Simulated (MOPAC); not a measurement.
# CH8AlSSi− (SMILES [AlH3-][CH2]S[SiH3]), step by step, part 2 of 2

MOPAC 23.2.5.

### Step 5. The vertical excitations at INDO/S(8 orbitals) (active occupied 0, ci CIS, max configurations 300) (run 4)

calc.mop reads:

```
CHARGE=-1 CIS C.I.=8 MAXCI=300 WRTCI=5 1SCF INDO THREADS=1 AUX(PRECISION=6)
CH8AlSSi
[AlH3-][CH2]S[SiH3]
Al -0.183307 1 1.027815 1 -0.322276 1
C -1.721702 1 0.301537 1 0.703786 1
S -0.877479 1 -1.306545 1 1.001218 1
Si 1.074098 1 -0.731202 1 -0.163592 1
H 0.191334 1 -0.230433 1 -1.525662 1
H 1.236203 1 0.718193 1 0.707989 1
H -0.245236 1 2.490768 1 -0.911417 1
H -1.929549 1 0.830407 1 1.630734 1
H -2.631361 1 0.182499 1 0.120266 1
H 2.266338 1 -0.232146 1 -0.939423 1
H 1.898532 1 -1.150427 1 0.991163 1
H 0.983357 1 -1.980276 1 -0.951616 1
```

Started as:

```console
mopac calc.mop
```

calc.out:

```text
MOPAC v23.2.5
INDO CALCULATION RESULTS
[...]
 *  WARNING: Specified print options may not behave as expected with INDO
CHARGE=-1 CIS C.I.=8 MAXCI=300 WRTCI=5 1SCF INDO THREADS=1 AUX(PRECISION=6)
[...]
           Empirical Formula: C H8 Al S Si  =    12 atoms
      MOLECULAR POINT GROUP   :   Cs
[...]
     SCF FIELD WAS ACHIEVED
[...]
          NO. OF FILLED LEVELS    =         13
[...]
                             CARTESIAN COORDINATES
   1   Al       -0.183307000     1.027815000    -0.322276000
   2    C       -1.721702000     0.301537000     0.703786000
   3    S       -0.877479000    -1.306545000     1.001218000
   4   Si        1.074098000    -0.731202000    -0.163592000
   5    H        0.191334000    -0.230433000    -1.525662000
   6    H        1.236203000     0.718193000     0.707989000
   7    H       -0.245236000     2.490768000    -0.911417000
   8    H       -1.929549000     0.830407000     1.630734000
   9    H       -2.631361000     0.182499000     0.120266000
  10    H        2.266338000    -0.232146000    -0.939423000
  11    H        1.898532000    -1.150427000     0.991163000
  12    H        0.983357000    -1.980276000    -0.951616000
[...]
              NET ATOMIC CHARGES AND DIPOLE CONTRIBUTIONS
  ATOM NO.   TYPE          CHARGE      No. of ELECS.   s-Pop       p-Pop
    1         Al           0.014743        2.9853     0.96815     2.01710
    2          C          -0.104942        4.1049     1.10275     3.00219
    3          S          -0.450562        6.4506     1.85455     4.59602
    4         Si           0.492387        3.5076     0.99970     2.50792
    5          H          -0.072109        1.0721     1.07211
    6          H          -0.072574        1.0726     1.07257
    7          H          -0.169930        1.1699     1.16993
    8          H          -0.007346        1.0073     1.00735
    9          H          -0.007293        1.0073     1.00729
   10          H          -0.265489        1.2655     1.26549
   11          H          -0.178273        1.1783     1.17827
   12          H          -0.178612        1.1786     1.17861
 DIPOLE           X         Y         Z       TOTAL
 POINT-CHG.    -1.179     0.396     0.380     1.301
 HYBRID         0.133     1.149    -0.560     1.285
 SUM           -1.046     1.545    -0.180     1.875
[...]
 * JOB ENDED NORMALLY *
[...]
```

It took 0.04 s on 1 thread of Arm Neoverse N1, shared host.

The roots found:

```csv
excited state,energy (eV),strength
1,3.192,0.0534
2,4.128,0.0229
3,4.408,0.0163
4,4.677,0.0013
```

### Step 6. Doublet [CH8AlSSi]2−: the energy at PM6 (run 5)

mol.mop reads:

```
PM6 CHARGE=-2 1SCF DOUBLET DISP UHF AUX(PRECISION=6) T=10M THREADS=1
CH8AlSSi charge -2

Al -0.183307 1 1.027815 1 -0.322276 1
C -1.721702 1 0.301537 1 0.703786 1
S -0.877479 1 -1.306545 1 1.001218 1
Si 1.074098 1 -0.731202 1 -0.163592 1
H 0.191334 1 -0.230433 1 -1.525662 1
H 1.236203 1 0.718193 1 0.707989 1
H -0.245236 1 2.490768 1 -0.911417 1
H -1.929549 1 0.830407 1 1.630734 1
H -2.631361 1 0.182499 1 0.120266 1
H 2.266338 1 -0.232146 1 -0.939423 1
H 1.898532 1 -1.150427 1 0.991163 1
H 0.983357 1 -1.980276 1 -0.951616 1
```

Started as:

```console
mopac mol.mop
```

mol.out, cut to the lines that bear on the results:

```text
MOPAC v23.2.5
PM6 CALCULATION RESULTS
[...]
           Empirical Formula: C H8 Al S Si  =    12 atoms
      MOLECULAR POINT GROUP   :   Cs
[...]
     SCF FIELD WAS ACHIEVED
[...]
                              SUM =         47.72192 KCAL/MOL = FINAL HEAT OF FORMATION
          TOTAL ENERGY            =       -527.85311 EV
          ELECTRONIC ENERGY       =      -1888.19530 EV
          CORE-CORE REPULSION     =       1360.34220 EV
          COSMO AREA              =        138.80 SQUARE ANGSTROMS
          COSMO VOLUME            =        138.84 CUBIC ANGSTROMS
          IONIZATION POTENTIAL    =         -3.985917 EV
          ALPHA SOMO LUMO (EV)    =          3.986  9.686
          BETA  SOMO LUMO (EV)    =          0.589  9.604
          NO. OF ALPHA ELECTRONS  =         14
          NO. OF BETA  ELECTRONS  =         13
          MOLECULAR WEIGHT        =        107.2012         POINT GROUP:  Cs
[...]
                             CARTESIAN COORDINATES
   1   Al       -0.183307000     1.027815000    -0.322276000
[...]
              NET ATOMIC CHARGES AND DIPOLE CONTRIBUTIONS
  ATOM NO.   TYPE          CHARGE      No. of ELECS.   s-Pop       p-Pop       d-Pop
    1         Al           0.156261        2.8437     0.98796     1.81158     0.04420
    2          C          -0.474976        4.4750     1.11568     3.35929
    3          S          -0.653078        6.6531     1.93348     4.65545     0.06415
    4         Si          -1.078639        5.0786     1.05327     2.01343     2.01194
    5          H           0.033992        0.9660     0.96601
    6          H           0.033900        0.9661     0.96610
    7          H          -0.174430        1.1744     1.17443
    8          H           0.102544        0.8975     0.89746
    9          H           0.102695        0.8973     0.89730
   10          H          -0.036249        1.0362     1.03625
   11          H          -0.006006        1.0060     1.00601
   12          H          -0.006013        1.0060     1.00601
 DIPOLE           X         Y         Z       TOTAL
 POINT-CHG.    -3.264     3.865    -0.122     5.061
 HYBRID        -1.882     0.942     0.482     2.159
 SUM           -5.146     4.807     0.360     7.051
[...]
                    (S**2)  =    0.755799
[...]
 * JOB ENDED NORMALLY *
[...]
```

It took 0.06 s on 1 thread of Arm Neoverse N1, shared host.

### Step 7. Doublet [CH8AlSSi]2−: a geometry optimisation at PM6 (run 6)

input.mop reads:

```
UHF DOUBLET CHARGE=-2 GNORM=0.5 CYCLES=200 PM6 AUX(PRECISION=6) THREADS=1
CH8AlSSi

Al    -0.183307 +1     1.027815 +1    -0.322276 +1
C     -1.721702 +1     0.301537 +1     0.703786 +1
S     -0.877479 +1    -1.306545 +1     1.001218 +1
Si     1.074098 +1    -0.731202 +1    -0.163592 +1
H      0.191334 +1    -0.230433 +1    -1.525662 +1
H      1.236203 +1     0.718193 +1     0.707989 +1
H     -0.245236 +1     2.490768 +1    -0.911417 +1
H     -1.929549 +1     0.830407 +1     1.630734 +1
H     -2.631361 +1     0.182499 +1     0.120266 +1
H      2.266338 +1    -0.232146 +1    -0.939423 +1
H      1.898532 +1    -1.150427 +1     0.991163 +1
H      0.983357 +1    -1.980276 +1    -0.951616 +1
```

Started as:

```console
mopac input.mop
```

input.out, cut to the lines that bear on the results:

```text
MOPAC v23.2.5
PM6 CALCULATION RESULTS
[...]
 *  GNORM      - EXIT WHEN GRADIENT NORM DROPS BELOW 0.500
[...]
           Empirical Formula: C H8 Al S Si  =    12 atoms
      MOLECULAR POINT GROUP   :   Cs
[...]
 CYCLE:     1 TIME:   0.027 TIME LEFT:  2.00D  GRAD.:   101.152 HEAT:  47.72192
[...]
 CYCLE:    93 TIME:   0.008 TIME LEFT:  2.00D  GRAD.:     0.302 HEAT: -57.59031
[...]
     SCF FIELD WAS ACHIEVED
[...]
          FINAL HEAT OF FORMATION =        -57.59031 KCAL/MOL =    -240.95785 KJ/MOL
          COSMO AREA              =        156.97 SQUARE ANGSTROMS
          COSMO VOLUME            =        153.91 CUBIC ANGSTROMS
          GRADIENT NORM           =          0.30219          =       0.08723 PER ATOM
          IONIZATION POTENTIAL    =         -2.324003 EV
          ALPHA SOMO LUMO (EV)    =          2.324 10.017
          BETA  SOMO LUMO (EV)    =          0.720  8.418
          NO. OF ALPHA ELECTRONS  =         14
          NO. OF BETA  ELECTRONS  =         13
          MOLECULAR WEIGHT        =        107.2012         POINT GROUP:  C1
[...]
                             CARTESIAN COORDINATES
   1   Al       -0.167079587     1.022467395    -0.393090862
   2    C       -1.778270176     0.245631149     0.595757253
   3    S       -0.812376468    -1.099497608     1.417264405
[...]
              NET ATOMIC CHARGES AND DIPOLE CONTRIBUTIONS
  ATOM NO.   TYPE          CHARGE      No. of ELECS.   s-Pop       p-Pop       d-Pop
    1         Al          -0.130176        3.1302     1.02525     2.07647     0.02846
    2          C          -0.396199        4.3962     1.11334     3.28286
    3          S          -0.784915        6.7849     1.94444     4.78006     0.06041
    4         Si          -0.724685        4.7247     1.22576     2.56340     0.93553
    5          H          -0.066649        1.0666     1.06665
    6          H           0.007951        0.9920     0.99205
    7          H          -0.157113        1.1571     1.15711
    8          H           0.093218        0.9068     0.90678
    9          H           0.092781        0.9072     0.90722
   10          H          -0.006603        1.0066     1.00660
   11          H           0.006162        0.9938     0.99384
   12          H           0.066228        0.9338     0.93377
 DIPOLE           X         Y         Z       TOTAL
[...]
                    (S**2)  =    0.753204
[...]
 * JOB ENDED NORMALLY *
[...]
```

Wall time 1.4 s (1 thread of Arm Neoverse N1, shared host).

Steps, from the record of the run:

```csv
step,energy from the first frame kept (eV),largest force (eV/Å)
0,0.0000,3.2066
4,-0.8317,0.5028
8,-1.0148,0.5238
12,-1.2154,1.4732
16,-2.2616,1.5228
20,-2.7548,1.4157
24,-3.2350,0.8083
28,-3.7266,0.3464
32,-4.0928,1.6241
36,-4.3166,0.2750
40,-4.4656,0.4085
44,-4.5211,0.2044
48,-4.5320,0.1087
52,-4.5372,0.0727
56,-4.5469,0.2770
60,-4.5542,0.1275
64,-4.5558,0.0413
68,-4.5605,0.0741
72,-4.5630,0.0702
76,-4.5640,0.0484
80,-4.5654,0.0250
84,-4.5660,0.0294
88,-4.5666,0.0339
92,-4.5668,0.0078
```

After the run. Bond lengths: Al1–C2 2.044 Å, C2–S3 1.849 Å, Al1–Si4 1.964 Å, S3–Si4 2.455 Å, Si4–H6 1.501 Å, Al1–H7 1.598 Å, C2–H8 1.083 Å, C2–H9 1.083 Å, Si4–H10 1.528 Å, Si4–H11 1.501 Å, H5–H12 0.766 Å. Some angles: Al1–C2–S3 94.6°, C2–Al1–Si4 97.6°, C2–S3–Si4 87.9°, Al1–Si4–S3 79.9°, Al1–C2–H8 112.9°, Al1–C2–H9 113.0°, S3–C2–H8 111.5°, S3–C2–H9 111.6°, C2–Al1–H7 111.9°, Si4–Al1–H7 150.5°.

### Step 8. What came out

This closing draws on all 2 parts.

| quantity | value |
| --- | --- |
| run 1, PM6: HOMO energy | -3.84 eV |
| run 1, PM6: LUMO energy | 4.59 eV |
| run 1, PM6: HOMO–LUMO gap | 8.43 eV |
| run 1, PM6: heat of formation | -51.2 kcal/mol |
| run 2, PM6: lowest harmonic wavenumber | 145 cm⁻¹ |
| run 2, PM6: highest harmonic wavenumber | 2772 cm⁻¹ |
| run 2, PM6: zero-point energy | 214.3 kJ/mol |
| run 4, INDO/S(8 orbitals): HOMO energy | -2.75 eV |
| run 4, INDO/S(8 orbitals): LUMO energy | 4.14 eV |
| run 4, INDO/S(8 orbitals): HOMO–LUMO gap | 6.89 eV |
| run 4, INDO/S(8 orbitals): lowest excitation energy within this active space | 3.19 eV |
| doublet [CH8AlSSi]2−, run 5: total energy | -19.39824 Eh |
| doublet [CH8AlSSi]2−, run 5: HOMO energy (over α and β) | 3.99 eV |
| doublet [CH8AlSSi]2−, run 5: LUMO energy (over α and β) | 9.60 eV |
| doublet [CH8AlSSi]2−, run 5: heat of formation | 47.7 kcal/mol |
| doublet [CH8AlSSi]2−, run 5: ⟨S²⟩ | 0.756 |
| doublet [CH8AlSSi]2−, run 6: HOMO energy (over α and β) | 2.32 eV |
| doublet [CH8AlSSi]2−, run 6: LUMO energy (over α and β) | 8.42 eV |
| doublet [CH8AlSSi]2−, run 6: heat of formation | -57.6 kcal/mol |
| doublet [CH8AlSSi]2−, run 6: ⟨S²⟩ | 0.753 |
| vertical electron affinity (to the doublet dianion) | -4.288 eV |
| adiabatic electron affinity (to the doublet dianion, no zero-point term) | 0.279 eV |

What this shows: The dianion lies 4.29 eV (414 kJ/mol) above the anion: the electron isn't bound at this level. The adiabatic electron affinity (to the doublet dianion, no zero-point term) is 0.28 eV (26.9 kJ/mol). The second species lost a bond as it relaxed, so this leads to another structure. The optimisation (run 1, PM6) took 50 steps and changed the energy by -3.614 eV. Bonds broke or formed on the way. All 30 modes (run 2, PM6) are real, so the shape is a minimum at this level. The brightest of the 4 transitions from the ground state lies at 3.19 eV (388 nm, f = 0.053).
